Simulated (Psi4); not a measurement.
# InPH4O (SMILES O[PH][InH2]) at B3LYP/def2-TZVPPD (density fitting, core potential, sweep point 5)

Aim: the energy change on altering one bond length of InPH4O at B3LYP/def2-TZVPPD (density fitting, core potential, sweep point 5), from 2 runs. 

The calculation is run with Psi4 1.11.

## (1) The molecule

InPH4O: 7 atoms, total charge 0, spin state singlet. As SMILES, `O[PH][InH2]`. The shape is that of a PBE0-D4/def2-TZVP optimisation. This is one conformer, not always the lowest.

Bond lengths: O1–P2 1.670 Å, P2–In3 2.503 Å, O1–H4 0.960 Å, P2–H5 1.430 Å, In3–H6 1.723 Å, In3–H7 1.728 Å. Angles: O1–P2–In3 100.9°, O1–P2–H5 100.1°, In3–P2–H5 92.3°, P2–O1–H4 109.0°, P2–In3–H6 120.5°, P2–In3–H7 117.4°, H6–In3–H7 122.0°.

## (2) A single-point energy at B3LYP/def2-TZVPPD (density fitting, core potential, sweep point 5)

The input, calc.in:

```
memory 1600 mb

molecule geom {
  O     -1.844500     0.146900     0.079200
  P     -0.622800    -0.370000    -0.935500
  In     1.396900     0.365900     0.345900
  H     -2.634300     0.311800    -0.441900
  H     -0.483700    -1.722100    -0.492200
  H      1.278200     1.623200     1.518000
  H      2.910100    -0.355700    -0.073500
  symmetry c1
}

set {
  basis                def2-TZVPPD
  puream               true
  scf_type             df
  dft_radial_points    99
  dft_spherical_points 590
}

energy_value, wavefunction = energy("b3lyp", return_wfn=True)
print_variables()
```

Started as:

```console
$ psi4 calc.in calc.out -n 1
```

calc.out:

```text
[...]
    !!!  WARNING: ECP capability is in beta. Please check occupations closely.  !!!
[...]
  Running in c1 symmetry.
[...]
  Nuclear repulsion =  173.838427949718067
[...]
  Multiplicity = 1
[...]
  Nalpha       = 24
  Nbeta        = 24
[...]
    Number of basis functions: 212
[...]
   @DF-RKS iter   1:  -608.89352012981556   -7.09660e-01   4.30351e-03 DIIS/ADIIS
[...]
   @DF-RKS iter   9:  -609.24217347539138   -2.22983e-08   3.16406e-07 DIIS
[...]
    Orbital Energies [Eh]
    ---------------------
    Doubly Occupied:
       1A    -77.082142     2A    -19.148898     3A     -6.564404
       4A     -4.727408     5A     -4.723784     6A     -4.721744
       7A     -4.674707     8A     -3.083324     9A     -3.072390
      10A     -3.071444    11A     -1.028560    12A     -0.771458
      13A     -0.764980    14A     -0.763468    15A     -0.762086
      16A     -0.761546    17A     -0.625240    18A     -0.489489
      19A     -0.430197    20A     -0.413730    21A     -0.367525
      22A     -0.296846    23A     -0.285937    24A     -0.233722
[...]
  @DF-RKS Final Energy:  -609.24217347539138
   => Energetics <=
    Nuclear Repulsion Energy =            173.8384279497180671
    One-Electron Energy =               -1259.6273105029804356
    Two-Electron Energy =                 517.0863598534233461
    DFT Exchange-Correlation Energy =     -40.5396507755524382
    Empirical Dispersion Energy =           0.0000000000000000
    VV10 Nonlocal Energy =                  0.0000000000000000
    Total Energy =                       -609.2421734753913825
[...]
 Multipole Moments:
 ------------------------------------------------------------------------------------
     Multipole            Electronic (a.u.)      Nuclear  (a.u.)        Total (a.u.)
 ------------------------------------------------------------------------------------
 L = 1.  Multiply by 2.5417464519 to convert [e a0] to [Debye]
 Dipole X            :         49.5360308          -49.7509560           -0.2149253
 Dipole Y            :         11.9428709          -11.9436085           -0.0007376
 Dipole Z            :         17.3237202          -17.4908515           -0.1671313
 Magnitude           :                                                    0.2722614
[...]
```

Run time: 20 s. Hardware: 1 thread of Intel Xeon 6975P-C (Granite Rapids), shared host; peak memory 1.3 GiB.

## (3) The distorted shape

The input, input.dat:

```
memory 1600 MB

molecule {
  O     -1.749539    -0.858947    -0.858486
  P     -0.527839    -1.375847    -1.873186
  In     1.491861    -0.639947    -0.591786
  H     -2.539339    -0.694047    -1.379586
  H     -0.388739    -2.727947    -1.429886
  H      1.278200     1.623200     1.518000
  H      3.005061    -1.361547    -1.011186
  units angstrom
  symmetry c1
}

set basis def2-TZVPPD
set reference rks
set puream true
set scf_type df
set dft_radial_points 99
set dft_spherical_points 590

E, wfn = energy("b3lyp", return_wfn=True)
print_variables()
```

Started as:

```console
$ psi4 input.dat output.dat -n 1
```

output.dat:

```text
[...]
    !!!  WARNING: ECP capability is in beta. Please check occupations closely.  !!!
[...]
  Running in c1 symmetry.
[...]
  Nuclear repulsion =  170.145907393159916
[...]
  Multiplicity = 1
[...]
  Nalpha       = 24
  Nbeta        = 24
[...]
    Number of basis functions: 212
[...]
   @DF-RKS iter   1:  -608.50415879624541   -4.11395e-01   4.81747e-03 ADIIS/DIIS
[...]
   @DF-RKS iter  10:  -609.14685030696864   -5.37345e-07   7.57403e-07 DIIS
[...]
    Orbital Energies [Eh]
    ---------------------
    Doubly Occupied:
       1A    -77.109409     2A    -19.166382     3A     -6.591181
       4A     -4.753755     5A     -4.750810     6A     -4.748695
       7A     -4.701287     8A     -3.108029     9A     -3.101066
      10A     -3.097635    11A     -1.045650    12A     -0.794988
      13A     -0.791094    14A     -0.789549    15A     -0.788278
      16A     -0.784214    17A     -0.646356    18A     -0.508467
      19A     -0.437781    20A     -0.428547    21A     -0.378447
      22A     -0.306044    23A     -0.264986    24A     -0.220185
[...]
  @DF-RKS Final Energy:  -609.14685030696864
   => Energetics <=
    Nuclear Repulsion Energy =            170.1459073931599164
    One-Electron Energy =               -1251.2188464501953149
    Two-Electron Energy =                 512.3715920382204558
    DFT Exchange-Correlation Energy =     -40.4455032881536951
    Empirical Dispersion Energy =           0.0000000000000000
    VV10 Nonlocal Energy =                  0.0000000000000000
    Total Energy =                       -609.1468503069686449
[...]
 Multipole Moments:
 ------------------------------------------------------------------------------------
     Multipole            Electronic (a.u.)      Nuclear  (a.u.)        Total (a.u.)
 ------------------------------------------------------------------------------------
 L = 1.  Multiply by 2.5417464519 to convert [e a0] to [Debye]
 Dipole X            :         49.4710824          -49.8780807           -0.4069984
 Dipole Y            :          9.6406820          -10.5970767           -0.9563947
 Dipole Z            :         15.1111631          -16.2355672           -1.1244041
 Magnitude           :                                                    1.5312162
[...]
```

Wall time 20 s (1 thread of Intel Xeon 6975P-C (Granite Rapids), shared host); peak memory 1.2 GiB.

## (4) Summary of results

At B3LYP/def2-TZVPPD (density fitting, core potential, sweep point 5):

| quantity | value |
| --- | --- |
| first shape: total energy | -609.24217 Eh |
| first shape: dipole moment | 0.69 D |
| first shape: HOMO energy | -6.36 eV |
| first shape: LUMO energy | -2.10 eV |
| first shape: HOMO–LUMO gap | 4.26 eV |
| distorted shape: total energy | -609.14685 Eh |
| distorted shape: dipole moment | 3.89 D |
| distorted shape: HOMO energy | -5.99 eV |
| distorted shape: LUMO energy | -3.26 eV |
| distorted shape: HOMO–LUMO gap | 2.73 eV |
| energy change with the In3–H6 bond stretched from 1.723 to 3.101 Å | 2.594 eV |

**Reading.** With the In3–H6 bond stretched from 1.723 to 3.101 Å the energy rises by 2.59 eV (250 kJ/mol). The first shape isn't relaxed at this level, so the change isn't measured from a minimum. A restricted reference can't describe the breaking bond well at this length.
